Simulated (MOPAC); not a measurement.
# CrS2F2 (SMILES [F][Cr]([F])(=[S])=[S]), step by step, part 3 of 3

MOPAC 23.2.5. Earlier steps stand in the parts before.

## 7. The triplet: a geometry optimisation at PM7 (run 6)

File input.mop:

```
PM7 GNORM=0.01 CYCLES=200 UHF EF CHARGE=0 TRIPLET AUX(PRECISION=9) THREADS=1
CrF2S2

Cr    -0.184122 1     0.058336 1    -0.224236 1
S     -0.081951 1     0.039100 1     1.752146 1
S      1.699283 1    -0.004460 1    -0.829003 1
F     -0.455166 1     1.727201 1    -0.439459 1
F     -0.573931 1    -1.583219 1    -0.465545 1
```

Run with:

```sh
mopac input.mop
```

input.out:

```text
MOPAC v23.2.5
PM7 CALCULATION RESULTS

 *  PM7        - The PM7 Hamiltonian to be used
 *  TRIPLET    - SPIN STATE DEFINED AS A TRIPLET
 *  UHF        - UNRESTRICTED HARTREE-FOCK CALCULATION
 *
 *
 *
 *                 CHARGE ON SYSTEM = 0
 *
 *
 *
 *  EF         - USE EF ROUTINE FOR MINIMUM SEARCH
 *  THREADS=1  - MULTI-THREADING NOT USED
 *  CYCLES=    - DO A MAXIMUM OF 200 STEPS
 *  GNORM      - EXIT WHEN GRADIENT NORM DROPS BELOW 0.010
 *  AUX        - OUTPUT AUXILIARY INFORMATION
PM7 GNORM=0.01 CYCLES=200 UHF EF CHARGE=0 TRIPLET AUX(PRECISION=9) THREADS=1
 CrF2S2

   ATOM   CHEMICAL          X               Y               Z
  NUMBER   SYMBOL      (ANGSTROMS)     (ANGSTROMS)     (ANGSTROMS)

     1      Cr         -0.18412200  *   0.05833600  *  -0.22423600  *
     2       S         -0.08195100  *   0.03910000  *   1.75214600  *
     3       S          1.69928300  *  -0.00446000  *  -0.82900300  *
     4       F         -0.45516600  *   1.72720100  *  -0.43945900  *
     5       F         -0.57393100  *  -1.58321900  *  -0.46554500  *

          CARTESIAN COORDINATES

    NO.       ATOM           X           Y           Z

     1        Cr         -0.1841      0.0583     -0.2242
     2         S         -0.0820      0.0391      1.7521
     3         S          1.6993     -0.0045     -0.8290
     4         F         -0.4552      1.7272     -0.4395
     5         F         -0.5739     -1.5832     -0.4655

           Empirical Formula: Cr S2 F2  =     5 atoms

      MOLECULAR POINT GROUP   :   C2v

 TRIPLET STATE CALCULATION

          UHF CALCULATION, NO. OF ALPHA ELECTRONS =   17
                           NO. OF BETA  ELECTRONS =   15

          Geometry optimization using EF

 ALL CONVERGERS ARE NOW FORCED ON
 SHIFT=10, PULAY ON, CAMP-KING ON
 AND ITERATION COUNTER RESET

          DIAGONAL MATRIX USED AS START HESSIAN

 CYCLE:     1 TIME:   0.621 TIME LEFT:  2.00D  GRAD.:    80.885 HEAT: -81.44333

 ALL CONVERGERS ARE NOW FORCED ON
 SHIFT=10, PULAY ON, CAMP-KING ON
 AND ITERATION COUNTER RESET

 ALL CONVERGERS ARE NOW FORCED ON
 SHIFT=10, PULAY ON, CAMP-KING ON
 AND ITERATION COUNTER RESET

 CYCLE:     2 TIME:   1.234 TIME LEFT:  2.00D  GRAD.:    38.060 HEAT: -84.18513

 ALL CONVERGERS ARE NOW FORCED ON
 SHIFT=10, PULAY ON, CAMP-KING ON
 AND ITERATION COUNTER RESET

 CYCLE:     3 TIME:   0.617 TIME LEFT:  2.00D  GRAD.:    18.409 HEAT: -86.23576

 ALL CONVERGERS ARE NOW FORCED ON
 SHIFT=10, PULAY ON, CAMP-KING ON
 AND ITERATION COUNTER RESET

 CYCLE:     4 TIME:   0.617 TIME LEFT:  2.00D  GRAD.:    16.978 HEAT: -86.96130

 ALL CONVERGERS ARE NOW FORCED ON
 SHIFT=10, PULAY ON, CAMP-KING ON
 AND ITERATION COUNTER RESET

 CYCLE:     5 TIME:   0.613 TIME LEFT:  2.00D  GRAD.:    15.184 HEAT: -88.95041

 ALL CONVERGERS ARE NOW FORCED ON
 SHIFT=10, PULAY ON, CAMP-KING ON
 AND ITERATION COUNTER RESET

 ALL CONVERGERS ARE NOW FORCED ON
 SHIFT=10, PULAY ON, CAMP-KING ON
 AND ITERATION COUNTER RESET

 CYCLE:     6 TIME:   1.266 TIME LEFT:  2.00D  GRAD.:    16.384 HEAT: -89.27987

 ALL CONVERGERS ARE NOW FORCED ON
 SHIFT=10, PULAY ON, CAMP-KING ON
 AND ITERATION COUNTER RESET

 CYCLE:     7 TIME:   0.629 TIME LEFT:  2.00D  GRAD.:    27.407 HEAT: -89.37953

 ALL CONVERGERS ARE NOW FORCED ON
 SHIFT=10, PULAY ON, CAMP-KING ON
 AND ITERATION COUNTER RESET

 CYCLE:     8 TIME:   0.625 TIME LEFT:  2.00D  GRAD.:     8.574 HEAT: -89.45870

 ALL CONVERGERS ARE NOW FORCED ON
 SHIFT=10, PULAY ON, CAMP-KING ON
 AND ITERATION COUNTER RESET

 ALL CONVERGERS ARE NOW FORCED ON
 SHIFT=10, PULAY ON, CAMP-KING ON
 AND ITERATION COUNTER RESET

 CYCLE:     9 TIME:   1.258 TIME LEFT:  2.00D  GRAD.:     7.700 HEAT: -89.77328

 ALL CONVERGERS ARE NOW FORCED ON
 SHIFT=10, PULAY ON, CAMP-KING ON
 AND ITERATION COUNTER RESET

 CYCLE:    10 TIME:   0.617 TIME LEFT:  2.00D  GRAD.:     6.522 HEAT: -89.81455

 ALL CONVERGERS ARE NOW FORCED ON
 SHIFT=10, PULAY ON, CAMP-KING ON
 AND ITERATION COUNTER RESET

 ALL CONVERGERS ARE NOW FORCED ON
 SHIFT=10, PULAY ON, CAMP-KING ON
 AND ITERATION COUNTER RESET

 CYCLE:    11 TIME:   1.266 TIME LEFT:  2.00D  GRAD.:     3.643 HEAT: -89.86310

 ALL CONVERGERS ARE NOW FORCED ON
 SHIFT=10, PULAY ON, CAMP-KING ON
 AND ITERATION COUNTER RESET

 ALL CONVERGERS ARE NOW FORCED ON
 SHIFT=10, PULAY ON, CAMP-KING ON
 AND ITERATION COUNTER RESET

 ALL CONVERGERS ARE NOW FORCED ON
 SHIFT=10, PULAY ON, CAMP-KING ON
 AND ITERATION COUNTER RESET

 CYCLE:    12 TIME:   1.910 TIME LEFT:  2.00D  GRAD.:     2.402 HEAT: -89.93286
 CYCLE:    13 TIME:   0.004 TIME LEFT:  2.00D  GRAD.:     2.090 HEAT: -89.93695

 ALL CONVERGERS ARE NOW FORCED ON
 SHIFT=10, PULAY ON, CAMP-KING ON
 AND ITERATION COUNTER RESET

 ALL CONVERGERS ARE NOW FORCED ON
 SHIFT=10, PULAY ON, CAMP-KING ON
 AND ITERATION COUNTER RESET

 ALL CONVERGERS ARE NOW FORCED ON
 SHIFT=10, PULAY ON, CAMP-KING ON
 AND ITERATION COUNTER RESET

 CYCLE:    14 TIME:   1.898 TIME LEFT:  2.00D  GRAD.:     1.462 HEAT: -89.94363

 ALL CONVERGERS ARE NOW FORCED ON
 SHIFT=10, PULAY ON, CAMP-KING ON
 AND ITERATION COUNTER RESET

 CYCLE:    15 TIME:   0.633 TIME LEFT:  2.00D  GRAD.:     1.727 HEAT: -89.95089

 ALL CONVERGERS ARE NOW FORCED ON
 SHIFT=10, PULAY ON, CAMP-KING ON
 AND ITERATION COUNTER RESET

 CYCLE:    16 TIME:   0.625 TIME LEFT:  2.00D  GRAD.:     0.224 HEAT: -89.94943

 ALL CONVERGERS ARE NOW FORCED ON
 SHIFT=10, PULAY ON, CAMP-KING ON
 AND ITERATION COUNTER RESET

 CYCLE:    17 TIME:   0.633 TIME LEFT:  2.00D  GRAD.:     0.307 HEAT: -89.95378

 ALL CONVERGERS ARE NOW FORCED ON
 SHIFT=10, PULAY ON, CAMP-KING ON
 AND ITERATION COUNTER RESET

 CYCLE:    18 TIME:   0.633 TIME LEFT:  2.00D  GRAD.:     0.148 HEAT: -89.95377

 ALL CONVERGERS ARE NOW FORCED ON
 SHIFT=10, PULAY ON, CAMP-KING ON
 AND ITERATION COUNTER RESET

 CYCLE:    19 TIME:   0.656 TIME LEFT:  2.00D  GRAD.:     0.154 HEAT: -89.95337

 ALL CONVERGERS ARE NOW FORCED ON
 SHIFT=10, PULAY ON, CAMP-KING ON
 AND ITERATION COUNTER RESET

 CYCLE:    20 TIME:   0.648 TIME LEFT:  2.00D  GRAD.:     0.116 HEAT: -89.95184

 ALL CONVERGERS ARE NOW FORCED ON
 SHIFT=10, PULAY ON, CAMP-KING ON
 AND ITERATION COUNTER RESET

 CYCLE:    21 TIME:   0.656 TIME LEFT:  2.00D  GRAD.:     0.348 HEAT: -89.95282

 ALL CONVERGERS ARE NOW FORCED ON
 SHIFT=10, PULAY ON, CAMP-KING ON
 AND ITERATION COUNTER RESET

 CYCLE:    22 TIME:   0.660 TIME LEFT:  2.00D  GRAD.:     0.173 HEAT: -89.94770

 ALL CONVERGERS ARE NOW FORCED ON
 SHIFT=10, PULAY ON, CAMP-KING ON
 AND ITERATION COUNTER RESET

 ALL CONVERGERS ARE NOW FORCED ON
 SHIFT=10, PULAY ON, CAMP-KING ON
 AND ITERATION COUNTER RESET

 CYCLE:    23 TIME:   1.328 TIME LEFT:  2.00D  GRAD.:     0.164 HEAT: -89.95183

 ALL CONVERGERS ARE NOW FORCED ON
 SHIFT=10, PULAY ON, CAMP-KING ON
 AND ITERATION COUNTER RESET

 ALL CONVERGERS ARE NOW FORCED ON
 SHIFT=10, PULAY ON, CAMP-KING ON
 AND ITERATION COUNTER RESET

 CYCLE:    24 TIME:   1.332 TIME LEFT:  2.00D  GRAD.:     0.524 HEAT: -89.95247

 ALL CONVERGERS ARE NOW FORCED ON
 SHIFT=10, PULAY ON, CAMP-KING ON
 AND ITERATION COUNTER RESET

 CYCLE:    25 TIME:   0.660 TIME LEFT:  2.00D  GRAD.:     0.120 HEAT: -89.95236

 ALL CONVERGERS ARE NOW FORCED ON
 SHIFT=10, PULAY ON, CAMP-KING ON
 AND ITERATION COUNTER RESET

     TRUST RADIUS NOW LESS THAN  0.00010 OPTIMIZATION TERMINATING
      THE GEOMETRY MAY NOT BE COMPLETELY OPTIMIZED
      (TO CONTINUE, ADD 'LET DDMIN=0.0' TO THE KEYWORD LINE)

 ALL CONVERGERS ARE NOW FORCED ON
 SHIFT=10, PULAY ON, CAMP-KING ON
 AND ITERATION COUNTER RESET

 -------------------------------------------------------------------------------
 PM7 GNORM=0.01 CYCLES=200 UHF EF CHARGE=0 TRIPLET AUX(PRECISION=9) THREADS=1
 CrF2S2

     GEOMETRY OPTIMISED USING EIGENVECTOR FOLLOWING (EF).
     SCF FIELD WAS ACHIEVED

                              PM7 CALCULATION

          FINAL HEAT OF FORMATION =        -89.94230 KCAL/MOL =    -376.31858 KJ/MOL

          COSMO AREA              =        126.44 SQUARE ANGSTROMS
          COSMO VOLUME            =        121.19 CUBIC ANGSTROMS

          GRADIENT NORM           =          0.30670          =       0.13716 PER ATOM
          IONIZATION POTENTIAL    =          9.358382 EV
          ALPHA SOMO LUMO (EV)    =         -9.358 -1.790
          BETA  SOMO LUMO (EV)    =        -10.265 -2.751
          NO. OF ALPHA ELECTRONS  =         17
          NO. OF BETA  ELECTRONS  =         15
          MOLECULAR WEIGHT        =        154.1128         POINT GROUP:  C2v

          MOLECULAR DIMENSIONS (Angstroms)

            Atom       Atom       Distance
            F     5    F     4     3.29700
            S     3    S     2     2.77158
            F     4    S     2     1.83856

          SCF CALCULATIONS        =         37

          WALL-CLOCK TIME         =     23.008 SECONDS
          COMPUTATION TIME        =     22.938 SECONDS

   ATOM   CHEMICAL          X               Y               Z
  NUMBER   SYMBOL      (ANGSTROMS)     (ANGSTROMS)     (ANGSTROMS)

     1      Cr         -0.31658541  *   0.06382537  *  -0.31590093  *
     2       S          0.15059790  *   0.03124499  *   1.69155507  *
     3       S          1.72577605  *  -0.00738751  *  -0.58856545  *
     4       F         -0.51397507  *   1.72184025  *  -0.48063354  *
     5       F         -0.63248798  *  -1.57293262  *  -0.50635325  *

                             CARTESIAN COORDINATES

   1   Cr       -0.316585410     0.063825369    -0.315900933
   2    S        0.150597902     0.031244990     1.691555074
   3    S        1.725776048    -0.007387508    -0.588565453
   4    F       -0.513975067     1.721840245    -0.480633539
   5    F       -0.632487981    -1.572932617    -0.506353251

           Empirical Formula: Cr S2 F2  =     5 atoms

      MOLECULAR POINT GROUP   :   C2v

          ALPHA EIGENVALUES
 -41.75175 -39.51278 -26.11874 -26.02609 -19.06355 -18.89005 -17.99761 -17.70839
 -15.60145 -15.56306 -15.35951 -12.43888 -11.71577 -11.02843 -10.44986  -9.74438
  -9.35838  -1.78955  -1.26402  -1.08280  -0.33932  -0.33271  -0.17470  -0.13651
  -0.13151  -0.13006  -0.12147   0.33465   0.52364   0.59681   1.67293   5.11315
  69.05198  69.58206  70.53022

           BETA EIGENVALUES
 -41.71819 -39.51446 -24.43351 -24.10400 -18.80914 -18.65574 -17.80332 -15.93350
 -15.61115 -15.50124 -14.38842 -11.55205 -11.09850 -10.88401 -10.26506  -2.75142
  -1.53966  -0.86279  -0.85173  -0.73616  -0.13483   0.17251   0.17815   0.18974
   0.19516   0.23326   0.55076   0.68004   0.71462   0.81030   2.16880   5.47679
  70.60131  70.78536  70.91521

              NET ATOMIC CHARGES AND DIPOLE CONTRIBUTIONS

  ATOM NO.   TYPE          CHARGE      No. of ELECS.   s-Pop       p-Pop       d-Pop
    1         Cr           0.645885        5.3541     0.41902     0.03082     4.90427
    2          S           0.149067        5.8509     1.90895     3.85776     0.08423
    3          S           0.149038        5.8510     1.90899     3.85782     0.08415
    4          F          -0.472000        7.4720     1.92508     5.54692
    5          F          -0.471989        7.4720     1.92508     5.54691
 DIPOLE           X         Y         Z       TOTAL
 POINT-CHG.     2.960    -0.123     2.047     3.601
 HYBRID        -1.722     0.071    -1.191     2.095
 SUM            1.238    -0.051     0.857     1.507

          ATOMIC ORBITAL ELECTRON POPULATIONS

     Atom    s        px        py        pz      x^2-y^2     xz        z^2       yz        xy
    1 Cr   0.41902   0.00746   0.01646   0.00690   0.65949   1.56254   1.07988   0.81068   0.79169
    2  S   1.90895   1.18062   1.48318   1.19396   0.00543   0.03934   0.02696   0.01120   0.00129
    3  S   1.90899   1.23229   1.48362   1.14191   0.01483   0.04486   0.01197   0.00155   0.01095
    4  F   1.92508   1.84675   1.85660   1.84357
    5  F   1.92508   1.84741   1.85583   1.84368

                    (SZ)    =    1.000000
                    (S**2)  =    2.075867

          ATOMIC ORBITAL SPIN POPULATIONS

    Atom   Total    s     px     py     pz   x^2-y^2  xz     z^2    yz     xy
         Atomic
    1 Cr  0.6596  0.016 -0.000  0.000 -0.000  0.087  0.311  0.156  0.047  0.043
    2  S  0.6731  0.018  0.742 -0.041 -0.085  0.003  0.022  0.013 -0.000  0.000
    3  S  0.6732  0.018 -0.114 -0.041  0.772  0.000  0.031  0.007 -0.000  0.000
    4  F -0.0029 -0.000 -0.000 -0.002  0.000
    5  F -0.0029 -0.000 -0.000 -0.002 -0.000

 *                    *
 * JOB ENDED NORMALLY *
 *                    *

 TOTAL JOB TIME:            23.01 SECONDS

 == MOPAC DONE ==
```

Wall time 23 s (1 thread of Intel Xeon 6975P-C (Granite Rapids), shared host).

The path in brief:

| step | energy from the first frame kept (eV) | largest force (eV/Å) |
| --- | --- | --- |
| 0 | 0.0000 | 2.8471 |
| 1 | -0.1189 | 1.2627 |
| 2 | -0.2078 | 0.6122 |
| 3 | -0.2393 | 0.5216 |
| 4 | -0.3255 | 0.3672 |
| 5 | -0.3398 | 0.4270 |
| 6 | -0.3441 | 0.8836 |
| 7 | -0.3476 | 0.1983 |
| 8 | -0.3612 | 0.2231 |
| 9 | -0.3630 | 0.1765 |
| 10 | -0.3651 | 0.0935 |
| 11 | -0.3681 | 0.0541 |
| 12 | -0.3683 | 0.0461 |
| 13 | -0.3686 | 0.0404 |
| 14 | -0.3689 | 0.0501 |
| 15 | -0.3689 | 0.0054 |
| 16 | -0.3690 | 0.0087 |
| 17 | -0.3690 | 0.0045 |
| 18 | -0.3690 | 0.0053 |
| 19 | -0.3690 | 0.0031 |
| 20 | -0.3690 | 0.0120 |
| 21 | -0.3688 | 0.0055 |
| 22 | -0.3690 | 0.0041 |
| 23 | -0.3690 | 0.0116 |
| 24 | -0.3690 | 0.0028 |

After the run. Bond lengths: Cr1–S2 2.061 Å, Cr1–S3 2.062 Å, Cr1–F4 1.678 Å, Cr1–F5 1.678 Å. Angles: S2–Cr1–S3 84.5°, S2–Cr1–F4 97.9°, S2–Cr1–F5 97.9°, S3–Cr1–F4 97.9°, S3–Cr1–F5 97.9°, F4–Cr1–F5 158.5°.

## 8. Outcome

This closing draws on all 3 parts.

| quantity | value |
| --- | --- |
| run 1, PM7: dipole moment | 2.21 D |
| run 1, PM7: HOMO energy | -9.18 eV |
| run 1, PM7: LUMO energy | -2.18 eV |
| run 1, PM7: HOMO–LUMO gap | 7.00 eV |
| run 1, PM7: heat of formation | -99.1 kcal/mol |
| run 2, PM7: lowest harmonic wavenumber | 185 cm⁻¹ |
| run 2, PM7: highest harmonic wavenumber | 780 cm⁻¹ |
| run 2, PM7: zero-point energy | 22.3 kJ/mol |
| run 3, PM7: total energy | -57.16606 Eh |
| run 3, PM7: dispersion energy | -0.62 kJ/mol |
| run 4, INDO/S(14 orbitals): dipole moment | 3.66 D |
| run 4, INDO/S(14 orbitals): HOMO energy | -9.66 eV |
| run 4, INDO/S(14 orbitals): LUMO energy | -2.44 eV |
| run 4, INDO/S(14 orbitals): HOMO–LUMO gap | 7.21 eV |
| run 4, INDO/S(14 orbitals): lowest excitation energy within this active space | 2.44 eV |
| triplet, run 5: total energy | -57.13787 Eh |
| triplet, run 5: dipole moment | 2.53 D |
| triplet, run 5: HOMO energy (over α and β) | -8.67 eV |
| triplet, run 5: LUMO energy (over α and β) | -3.35 eV |
| triplet, run 5: dispersion energy | -0.62 kJ/mol |
| triplet, run 5: heat of formation | -81.4 kcal/mol |
| triplet, run 5: ⟨S²⟩ | 2.019 |
| triplet, run 6: dipole moment | 1.51 D |
| triplet, run 6: HOMO energy (over α and β) | -9.36 eV |
| triplet, run 6: LUMO energy (over α and β) | -2.75 eV |
| triplet, run 6: heat of formation | -89.9 kcal/mol |
| vertical energy of the triplet above the singlet | 0.767 eV |

What this shows: At this shape the triplet lies 0.77 eV (17.7 kcal/mol) above the singlet. The optimisation (run 1, PM7) took 18 steps and changed the energy by -0.706 eV. All 9 modes (run 2, PM7) are real, so the shape is a minimum at this level. The brightest of the 19 transitions from the ground state lies at 4.42 eV (281 nm, f = 0.035); the lowest, at 2.44 eV, has f = 0.020. The optimisation (triplet, run 6) stopped short of its gradient threshold. The optimisation (triplet, run 6) took 24 steps and changed the energy by -0.369 eV.
